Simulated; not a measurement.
# NiI2: the cost of one run

Program: an electronic-structure code. Level of theory: DFT PBE, scalar-relativistic, plane waves, PAW. These are calculated values, not measurements.

The COD entry's cell or inner coordinates are ideal or old and differ from later refinements, so a difference from it is no clean test against experiment.

The runs add the D3(BJ) dispersion term to the functional named.

### 1 Starting point

Symmetry: R-3m, No. 166, trigonal system. The conventional cell has a = 3.903 Å, b = 3.903 Å, c = 18.813 Å, α = 90.00°, β = 90.00°, γ = 120.00°. Ni (site symmetry -3m) is surrounded by 6 I at 2.71 Å. I (site symmetry 3m) is surrounded by 3 Ni at 2.71 Å.

Structure file:

```
Ni I
1.0
     1.95128   -1.12657   12.54226
     0.00000    2.25314   12.54226
    -1.95128   -1.12657   12.54226
Ni I
2 4
Direct
  0.00000 0.00000 0.00000
  0.50000 0.50000 0.50000
  0.12674 0.12674 0.12674
  0.37326 0.37326 0.37326
  0.62674 0.62674 0.62674
  0.87326 0.87326 0.87326
```

This cell comes from an earlier session at PBE: 27.571 Å³/atom at 0.00 GPa, on a 10×10×10 mesh. The large moments point both ways and cancel.

### 2 Field gradients and densities at the nuclei

File input.yaml:

```yaml
crystal:
  lattice:
    - [1.9512776101, -1.1265706535, 12.5422591298]
    - [0.0, 2.2531413069, 12.5422591298]
    - [-1.9512776101, -1.1265706535, 12.5422591298]
  atoms:
    - { symbol: Ni, position: [0.0, 0.0, 0.0], spin: 1.32 }
    - { symbol: I, position: [0.1267357336, 0.1267357336, 0.1267357336] }
    - { symbol: I, position: [0.373264254, 0.373264254, 0.373264254] }
    - { symbol: Ni, position: [0.5, 0.5, 0.5], spin: -1.32 }
    - { symbol: I, position: [0.626735746, 0.626735746, 0.626735746] }
    - { symbol: I, position: [0.8732642664, 0.8732642664, 0.8732642664] }
basis:
  ecutwfc: 420
  ecutrho_ratio: 4
kpoints:
  mp_grid: { grid: [10, 10, 10] }
hamiltonian:
  xc: pbe
  dispersion: d3bj
scf:
  occupations: { method: gaussian, width: 0.05 }
  lower_state_search: "off"
output:
  forces: true
  stress: true
  eigenvalues: true
  populations: true
  efg:
    contact_densities: true
    quadrupole_moments_barn: { Ni: 0.162, I: -0.68822 }
magnetization:
  spin_polarized: true
checkpoint:
  read: start.run
  write: ck
  compress: false
  write_wavefunctions: false
  write_every: 100000
```

It reads its starting density from start.run, saved by an earlier run on this cell.

Run with:

```sh
$ dft run input.yaml --threads 4 --pin off --max-ram 10240MiB --backend cpu --events-out ev --progress --plain --runs-dir out
```

What time and memory should one allow on 4 threads of Intel Xeon Platinum 8488C (Sapphire Rapids), shared host?

About 29 s, with a peak of 2.4 GiB.
